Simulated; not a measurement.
**Si64C defect cell: relaxing the atoms and nudged elastic band**

The task, for Si64C defect cell: 3 runs in a chain (relaxing the atoms and nudged elastic band).

Method: DFT r2SCAN, scalar-relativistic, plane waves, PAW.

### Step 1. The starting structure

It takes space group Cmm2 (No. 35, orthorhombic). The conventional cell has a = 15.361 Å, b = 15.361 Å, c = 10.862 Å, α = 90.00°, β = 90.00°, γ = 90.00°. Si (site symmetry mm2) is surrounded by 4 Si at 2.35 Å. Si (site symmetry 2) has 4 Si at 2.35 Å as nearest neighbours. Around Si (site symmetry mm2) lie 1 C at 1.70 Å. Si (site symmetry 1) is surrounded by 4 Si at 2.35 Å. Only part of the 27 independent sites is listed.

Coordinates:

```cif
data_structure
_symmetry_space_group_name_H-M 'Cmm2'
_symmetry_Int_Tables_number 35
_cell_length_a 15.3612
_cell_length_b 15.3612
_cell_length_c 10.8620
_cell_angle_alpha 90.000
_cell_angle_beta 90.000
_cell_angle_gamma 90.000
_cell_volume 2563.06
loop_
_atom_site_label
_atom_site_type_symbol
_atom_site_symmetry_multiplicity
_atom_site_Wyckoff_symbol
_atom_site_fract_x
_atom_site_fract_y
_atom_site_fract_z
_atom_site_occupancy
Si1 Si 2 a 0.00000 0.00000 0.00000 1
Si2 Si 2 a 0.00000 0.00000 0.50000 1
Si3 Si 4 c 0.75000 0.25000 0.00000 1
Si4 Si 4 c 0.75000 0.25000 0.50000 1
Si5 Si 2 b 0.00000 0.50000 0.00000 1
Si6 Si 2 b 0.00000 0.50000 0.43095 1
Si7 Si 8 f 0.87500 0.12500 0.25000 1
Si8 Si 8 f 0.87500 0.12500 0.75000 1
Si9 Si 8 f 0.12500 0.37500 0.25000 1
Si10 Si 8 f 0.12500 0.37500 0.75000 1
Si11 Si 4 e 0.00000 0.25000 0.00000 1
Si12 Si 4 e 0.00000 0.25000 0.50000 1
Si13 Si 4 d 0.75000 0.50000 0.00000 1
Si14 Si 4 d 0.75000 0.50000 0.50000 1
Si15 Si 4 e 0.00000 0.12500 0.12500 1
Si16 Si 4 e 0.00000 0.12500 0.62500 1
Si17 Si 8 f 0.75000 0.37500 0.12500 1
Si18 Si 8 f 0.75000 0.37500 0.62500 1
Si19 Si 4 e 0.00000 0.62500 0.12500 1
Si20 Si 4 e 0.00000 0.62500 0.62500 1
Si21 Si 8 f 0.87500 0.25000 0.37500 1
Si22 Si 8 f 0.87500 0.25000 0.87500 1
Si23 Si 4 d 0.62500 0.50000 0.37500 1
Si24 Si 4 d 0.62500 0.50000 0.87500 1
Si25 Si 4 d 0.12500 0.50000 0.37500 1
Si26 Si 4 d 0.12500 0.50000 0.87500 1
C1 C 2 b 0.00000 0.50000 0.58746 1
```

### Step 2. Relaxing the atoms: Si64C defect cell, no spin

input.yaml reads:

```yaml
crystal:
  lattice:
    - [10.862, 0.0, 0.0]
    - [0.0, 10.862, 0.0]
    - [0.0, 0.0, 10.862]
  atoms:
    - { symbol: Si, position: [0.0, 0.0, 0.0] }
    - { symbol: Si, position: [0.0, 0.0, 0.5] }
    - { symbol: Si, position: [0.0, 0.5, 0.0] }
    - { symbol: Si, position: [0.0, 0.5, 0.5] }
    - { symbol: Si, position: [0.5, 0.0, 0.0] }
    - { symbol: Si, position: [0.5, 0.0, 0.5] }
    - { symbol: Si, position: [0.5, 0.5, 0.0] }
    - { symbol: Si, position: [0.5, 0.5, 0.43095194] }
    - { symbol: Si, position: [0.0, 0.25, 0.25] }
    - { symbol: Si, position: [0.0, 0.25, 0.75] }
    - { symbol: Si, position: [0.0, 0.75, 0.25] }
    - { symbol: Si, position: [0.0, 0.75, 0.75] }
    - { symbol: Si, position: [0.5, 0.25, 0.25] }
    - { symbol: Si, position: [0.5, 0.25, 0.75] }
    - { symbol: Si, position: [0.5, 0.75, 0.25] }
    - { symbol: Si, position: [0.5, 0.75, 0.75] }
    - { symbol: Si, position: [0.25, 0.0, 0.25] }
    - { symbol: Si, position: [0.25, 0.0, 0.75] }
    - { symbol: Si, position: [0.25, 0.5, 0.25] }
    - { symbol: Si, position: [0.25, 0.5, 0.75] }
    - { symbol: Si, position: [0.75, 0.0, 0.25] }
    - { symbol: Si, position: [0.75, 0.0, 0.75] }
    - { symbol: Si, position: [0.75, 0.5, 0.25] }
    - { symbol: Si, position: [0.75, 0.5, 0.75] }
    - { symbol: Si, position: [0.25, 0.25, 0.0] }
    - { symbol: Si, position: [0.25, 0.25, 0.5] }
    - { symbol: Si, position: [0.25, 0.75, 0.0] }
    - { symbol: Si, position: [0.25, 0.75, 0.5] }
    - { symbol: Si, position: [0.75, 0.25, 0.0] }
    - { symbol: Si, position: [0.75, 0.25, 0.5] }
    - { symbol: Si, position: [0.75, 0.75, 0.0] }
    - { symbol: Si, position: [0.75, 0.75, 0.5] }
    - { symbol: Si, position: [0.125, 0.125, 0.125] }
    - { symbol: Si, position: [0.125, 0.125, 0.625] }
    - { symbol: Si, position: [0.125, 0.625, 0.125] }
    - { symbol: Si, position: [0.125, 0.625, 0.625] }
    - { symbol: Si, position: [0.625, 0.125, 0.125] }
    - { symbol: Si, position: [0.625, 0.125, 0.625] }
    - { symbol: Si, position: [0.625, 0.625, 0.125] }
    - { symbol: Si, position: [0.625, 0.625, 0.625] }
    - { symbol: Si, position: [0.125, 0.375, 0.375] }
    - { symbol: Si, position: [0.125, 0.375, 0.875] }
    - { symbol: Si, position: [0.125, 0.875, 0.375] }
    - { symbol: Si, position: [0.125, 0.875, 0.875] }
    - { symbol: Si, position: [0.625, 0.375, 0.375] }
    - { symbol: Si, position: [0.625, 0.375, 0.875] }
    - { symbol: Si, position: [0.625, 0.875, 0.375] }
    - { symbol: Si, position: [0.625, 0.875, 0.875] }
    - { symbol: Si, position: [0.375, 0.125, 0.375] }
    - { symbol: Si, position: [0.375, 0.125, 0.875] }
    - { symbol: Si, position: [0.375, 0.625, 0.375] }
    - { symbol: Si, position: [0.375, 0.625, 0.875] }
    - { symbol: Si, position: [0.875, 0.125, 0.375] }
    - { symbol: Si, position: [0.875, 0.125, 0.875] }
    - { symbol: Si, position: [0.875, 0.625, 0.375] }
    - { symbol: Si, position: [0.875, 0.625, 0.875] }
    - { symbol: Si, position: [0.375, 0.375, 0.125] }
    - { symbol: Si, position: [0.375, 0.375, 0.625] }
    - { symbol: Si, position: [0.375, 0.875, 0.125] }
    - { symbol: Si, position: [0.375, 0.875, 0.625] }
    - { symbol: Si, position: [0.875, 0.375, 0.125] }
    - { symbol: Si, position: [0.875, 0.375, 0.625] }
    - { symbol: Si, position: [0.875, 0.875, 0.125] }
    - { symbol: Si, position: [0.875, 0.875, 0.625] }
    - { symbol: C, position: [0.5, 0.5, 0.58746087] }
scf:
  occupations: { method: fixed }
output:
  forces: true
  stress: false
  eigenvalues: true
kpoints:
  mp_grid: { grid: [2, 2, 2], shift: [0.5, 0.5, 0.5] }
hamiltonian:
  xc: r2scan
relax:
  f_tol: 0.01
  max_steps: 100
```

The run is started by

```
> dft run input.yaml --threads 8 --pin off --max-ram 18432MiB --backend cpu --events-out ev --progress --plain --runs-dir out
```

Standard output, shortened:

```text
Warning: RAYON_NUM_THREADS=8 ignored (pool sized by the plan → 8); use --threads N
[...]
Pseudopotentials: kind: paw
Pseudopotential: Si, paw, valence charge 4, recommended cutoff 500 eV (meta_gga), Si.paw
Pseudopotential: C, paw, valence charge 4, recommended cutoff 500 eV (meta_gga), C.paw
Functional definition: r2SCAN
[...]
Crystal: 65 atoms, lattice volume = 1281.532 Å³
Basis set: ecut = 500 eV, 32531 PW (Γ), exchange–correlation on 320×320×320 points (64 copies of the dense FFT grid, shifted against one another)
Bands: 195, of which v1, the nominal top of the filled ones, is band 130 counted from 1 (129 counted from 0)
Symmetry: 4 space group operations
[...]
    - { symbol: Si, position: [0.878205865784045, 0.6257732177097937, 0.8761398054718064] }
    - { symbol: Si, position: [0.37428622824133156, 0.37428622824133156, 0.11973153943928015] }
    - { symbol: Si, position: [0.38689784017604667, 0.38689784017604667, 0.6457853632019054] }
    - { symbol: Si, position: [0.3730537404354641, 0.8796288934212771, 0.12329273259150121] }
    - { symbol: Si, position: [0.3761450133347743, 0.8744966209686492, 0.624099585910098] }
    - { symbol: Si, position: [0.8796288934212771, 0.3730537404354641, 0.12329273259150121] }
    - { symbol: Si, position: [0.8744966209686492, 0.3761450133347743, 0.624099585910098] }
    - { symbol: Si, position: [0.8752562042662562, 0.8752562042662562, 0.12566791180237025] }
    - { symbol: Si, position: [0.8700039993393619, 0.8700039993393619, 0.6233518904679779] }
    - { symbol: C, position: [0.5, 0.5, 0.5998064128566986] }
```

It took 63 s on 8 threads of Intel Xeon 6975P-C (Granite Rapids), shared host; peak memory 4.6 GiB.

Relaxation path:

```
step  energy from step 1 (eV/cell)  largest force component (eV/Å)
   1                        0.0000                          3.4602
   2                       -1.8600                          1.0819
   3                       -2.2367                          0.4037
   4                       -2.3068                          0.0479
   5                       -2.3091                          0.0158
   6                       -2.3093                          0.0064
```

Step 1 is the start.

### Step 3. Relaxing the atoms

Edit input.yaml of step 2 so:

```diff
@@ -13,3 +13,3 @@
     - { symbol: Si, position: [0.5, 0.5, 0.0] }
-    - { symbol: Si, position: [0.5, 0.5, 0.43095194] }
+    - { symbol: Si, position: [0.5, 0.5, 0.5] }
     - { symbol: Si, position: [0.0, 0.25, 0.25] }
@@ -45,3 +45,3 @@
     - { symbol: Si, position: [0.625, 0.625, 0.125] }
-    - { symbol: Si, position: [0.625, 0.625, 0.625] }
+    - { symbol: Si, position: [0.625, 0.625, 0.69404806] }
     - { symbol: Si, position: [0.125, 0.375, 0.375] }
@@ -70,3 +70,3 @@
     - { symbol: Si, position: [0.875, 0.875, 0.625] }
-    - { symbol: C, position: [0.5, 0.5, 0.58746087] }
+    - { symbol: C, position: [0.625, 0.625, 0.53753913] }
 scf:
```

The run is started by

```
> dft run input.yaml --threads 8 --pin off --max-ram 18432MiB --backend cpu --events-out ev --progress --plain --runs-dir out
```

Standard output, shortened:

```text
Warning: RAYON_NUM_THREADS=8 ignored (pool sized by the plan → 8); use --threads N
[...]
Pseudopotentials: kind: paw
Pseudopotential: Si, paw, valence charge 4, recommended cutoff 500 eV (meta_gga), Si.paw
Pseudopotential: C, paw, valence charge 4, recommended cutoff 500 eV (meta_gga), C.paw
Functional definition: r2SCAN
[...]
Crystal: 65 atoms, lattice volume = 1281.532 Å³
[...]
    - { symbol: Si, position: [0.37671805470089553, 0.8732819452991047, 0.6253764341424624] }
    - { symbol: Si, position: [0.8775455235629132, 0.37245447643708707, 0.12363624763407385] }
    - { symbol: Si, position: [0.8732819452991047, 0.37671805470089553, 0.6253764341424624] }
    - { symbol: Si, position: [0.8767641459315695, 0.8767641459315695, 0.126889895384482] }
    - { symbol: Si, position: [0.8626893037941031, 0.8626893037941031, 0.6208743059336226] }
    - { symbol: C, position: [0.6250000000000001, 0.6250000000000001, 0.5251935828450128] }
```

Run time: 63 s. Hardware: 8 threads of Intel Xeon 6975P-C (Granite Rapids), shared host; peak memory 4.6 GiB.

The steps of the relaxation:

| step | E - E(step 1) (eV/cell) | largest force component (eV/Å) |
| --- | --- | --- |
| 1 | 0.0000 | 3.4602 |
| 2 | -1.8600 | 1.0819 |
| 3 | -2.2367 | 0.4037 |
| 4 | -2.3068 | 0.0479 |
| 5 | -2.3091 | 0.0158 |
| 6 | -2.3093 | 0.0064 |

Step 1 is the start.

(Part 1 of 3 ends here.)
